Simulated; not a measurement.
# One shape, several levels: SrO (SMILES [O][Sr])

Wanted: a comparison of 6 runs (BLYP/STO-3G, PBE/STO-3G, SVWN5/STO-3G, UPBE/STO-3G, CCSD(T)/STO-3G, UCCSD(T)/STO-3G) of SrO. 

Program for the calculation: unnamed code.

7 further runs of the same task are left out: 7 that didn't finish.

### 1 The molecule

The species is SrO (2 atoms), meant as a singlet with charge 0. SMILES: `[O][Sr]`. The Sr2–O1 distance was set to 2.390 Å, away from the relaxed value.

Bond lengths: O1–Sr2 2.390 Å.

### 2 A single-point energy at BLYP/STO-3G (run 1)

in.yaml reads:

```yaml
crystal:
  periodic: [false, false, false]
  atoms:
    - {symbol: O, position_ang: [0.000000, 0.000000, -0.432540]}
    - {symbol: Sr, position_ang: [-0.000000, -0.000000, 1.957660]}
basis:
  gaussian:
    orbitals: STO-3G
hamiltonian:
  xc: {name: BLYP}
accuracy: high
```

The run is started by

```sh
$ dft run in.yaml --threads 1 --pin off --max-ram 3480MiB --events-out events.jsonl --progress --plain --runs-dir runs
```

Standard output:

```text
Warning: RAYON_NUM_THREADS=1 ignored (pool sized by the plan → 1); use --threads N
Functional definition: BLYP
  name "BLYP"
  parameter beta = 0.0042
  parameter a = 0.04918
  parameter b = 0.132
  parameter c = 0.2533
  parameter d = 0.349
  exchange = b88_x(beta = beta)
  correlation = lyp_c(a = a, b = b, c = c, d = d)
375 factors; integrals over basis functions are off by at most 6.1e-9 eV
mean field evaluation 1: about -86364.1407 eV, gradient 4.0e1 eV
mean field evaluation 2: about -86092.5504 eV, gradient 2.0e2 eV
mean field evaluation 4: about -86367.7393 eV, gradient 5.2e1 eV
mean field evaluation 8: about -86364.4329 eV, gradient 4.1e1 eV
mean field evaluation 16: about -86382.6520 eV, gradient 1.8e-2 eV
mean field evaluation 32: about -86379.5862 eV, gradient 6.4e0 eV
mean field -86382.65200068 eV, -3174.5039087606 hartree, gradient 1.2e-8 eV, S^2 0.000000; 4 other end points of the search recorded, 0 dependent functions left out
reference -86382.65203256 eV, -3174.5039099322 hartree; 23, 23 occupied and 4, 4 virtual orbitals, 375 factors
Total energy: -86382.65203256 eV, -3174.5039099322 hartree
```

It took 2.8 s on 1 thread of Arm Neoverse V1, shared host; peak memory 0.1 GiB.

### 3 The energy at PBE/STO-3G (run 2)

molecule.yaml reads:

```yaml
crystal:
  periodic: [false, false, false]
  atoms:
    - {symbol: O, position_ang: [0.000000, 0.000000, -0.432540]}
    - {symbol: Sr, position_ang: [-0.000000, -0.000000, 1.957660]}
basis:
  gaussian:
    orbitals: STO-3G
accuracy: high
hamiltonian:
  xc: {name: PBE}
```

The run is started by

```sh
$ dft run molecule.yaml --threads 1 --pin off --max-ram 3480MiB --events-out events.jsonl --progress --plain --runs-dir runs
```

Standard output:

```text
Warning: RAYON_NUM_THREADS=1 ignored (pool sized by the plan → 1); use --threads N
Functional definition: PBE
  name "PBE"
  parameter kappa = 0.804
  parameter beta = 0.06672455060314922
  exchange = pbe_x(kappa = kappa, mu = beta*pi^2/3)
  correlation = pbe_c(beta = beta)
375 factors; integrals over basis functions are off by at most 6.1e-9 eV
mean field evaluation 1: about -86352.5356 eV, gradient 4.0e1 eV
mean field evaluation 2: about -86086.9181 eV, gradient 2.0e2 eV
mean field evaluation 4: about -86356.6265 eV, gradient 4.9e1 eV
mean field evaluation 8: about -86367.2665 eV, gradient 2.5e1 eV
mean field evaluation 16: about -86370.5880 eV, gradient 4.6e-8 eV
mean field evaluation 32: about -86370.0347 eV, gradient 2.1e0 eV
mean field -86370.58803615 eV, -3174.0605662413 hartree, gradient 1.8e-8 eV, S^2 0.000000; 4 other end points of the search recorded, 0 dependent functions left out
reference -86370.58803786 eV, -3174.0605663039 hartree; 23, 23 occupied and 4, 4 virtual orbitals, 375 factors
Total energy: -86370.58803786 eV, -3174.0605663039 hartree
```

It took 2.7 s on 1 thread of Arm Neoverse V1, shared host; peak memory 0.1 GiB.

### 4 A single-point energy at SVWN5/STO-3G (run 3)

in.yaml reads:

```yaml
crystal:
  periodic: [false, false, false]
  atoms:
    - symbol: O
      position_ang: [0.000000, 0.000000, -0.432540]
    - symbol: Sr
      position_ang: [-0.000000, -0.000000, 1.957660]
basis:
  gaussian: {orbitals: STO-3G}
hamiltonian: {xc: {name: SVWN5}}
accuracy: high
```

The run is started by

```sh
$ dft run in.yaml --threads 1 --pin off --max-ram 3480MiB --events-out events.jsonl --progress --plain --runs-dir runs
```

Standard output:

```text
Warning: RAYON_NUM_THREADS=1 ignored (pool sized by the plan → 1); use --threads N
Functional definition: SVWN5
  name "SVWN5"
  exchange = slater_x
  correlation = vwn5_c
375 factors; integrals over basis functions are off by at most 6.1e-9 eV
mean field evaluation 1: about -86240.6383 eV, gradient 4.1e1 eV
mean field evaluation 2: about -85970.3602 eV, gradient 2.0e2 eV
mean field evaluation 4: about -86242.7138 eV, gradient 5.4e1 eV
mean field evaluation 8: about -86255.4054 eV, gradient 2.4e1 eV
mean field evaluation 16: about -86258.4092 eV, gradient 3.1e-8 eV
mean field evaluation 32: about -86257.8433 eV, gradient 2.2e0 eV
mean field -86258.40922716 eV, -3169.9380710484 hartree, gradient 1.6e-8 eV, S^2 0.000000; 4 other end points of the search recorded, 0 dependent functions left out
reference -86258.40922881 eV, -3169.9380711090 hartree; 23, 23 occupied and 4, 4 virtual orbitals, 375 factors
Total energy: -86258.40922881 eV, -3169.9380711090 hartree
```

Wall time 1.6 s (1 thread of Arm Neoverse V1, shared host); peak memory 0.096 GiB.

Runs 4 to 5 aren't shown in full; the table further down has their settings and results.

### 5 A single-point energy at UCCSD(T)/STO-3G (run 6)

in.yaml reads:

```yaml
basis:
  gaussian:
    orbitals: STO-3G
crystal:
  periodic: [false, false, false]
  atoms:
    - symbol: O
      position_ang: [0.000000, 0.000000, -0.432540]
    - symbol: Sr
      position_ang: [-0.000000, -0.000000, 1.957660]
magnetization:
  spin_polarized: true
correlation:
  method: ccsd_t
  frozen_orbitals: {O: 1, Sr: 14}
accuracy: high
scf:
  omitted_lower_state_checks: [cluster_reference, increment]
```

The run is started by

```sh
$ dft run in.yaml --threads 1 --pin off --max-ram 3480MiB --events-out events.jsonl --progress --plain --runs-dir runs
```

Standard output:

```text
Warning: RAYON_NUM_THREADS=1 ignored (pool sized by the plan → 1); use --threads N
[... 25 lines left out ...]
15 core orbitals not correlated: weight in the atoms' cores, before any rotation towards them, 1.000 or more for the frozen orbitals, at most 0.000 for the correlated occupied ones
[... 46 lines left out ...]
WARN: these amplitudes may be one of several solutions (largest doubles amplitude 0.41, level shift 0.33 eV)
Total energy: -86339.95596960 eV, -3172.9348585586 hartree
Checks for a lower state left out: cluster_reference, increment
```

Run time: 2.5 s. Hardware: 1 thread of Arm Neoverse V1, shared host.

### 6 Overview of the runs

```tsv
run	level	frozen core orbitals	energy (Eh)	wall time
1	BLYP/STO-3G	–	-3174.503910	2.8 s
2	PBE/STO-3G	–	-3174.060566	2.7 s
3	SVWN5/STO-3G	–	-3169.938071	1.6 s
4	UPBE/STO-3G	–	-3174.089769	17 s
5	CCSD(T)/STO-3G	15	-3172.893866	0.52 s
6	UCCSD(T)/STO-3G	15	-3172.934859	2.5 s
```

### 7 Results

| quantity | value |
| --- | --- |
| run 6: total energy | -3172.93486 Eh |
| run 6: correlation energy (15 core orbitals frozen) | -58.3 mEh |
| run 6: (T) correction | -4.95 mEh |
| run 6: ⟨S²⟩ of the reference determinant | 1.058 |
| run 6: T1 diagnostic | 0.030 |

Totals of different functionals can't be ranked against each other. In run 5 the T1 diagnostic is large, so a single reference may not serve. In run 5 the log says that unrestricted orbitals would lower the reference, so the values rest on an unstable closed-shell determinant (other closed-shell runs at this shape may share the fault). In runs 1, 2, 3, 4, 5, 6 the basis is minimal, so the values are rough. In runs 1, 2, 3, 4, 5, 6 relativity is left out where basis or elements ask for it. Spin contamination of the reference: run 6 ⟨S²⟩ = 1.06, run 4 ⟨S²⟩ = 1.00. Where it is this large, the reference is a mixture of spin states, and values that rest on it are in doubt. All runs together took 27 s, the longest 17 s.
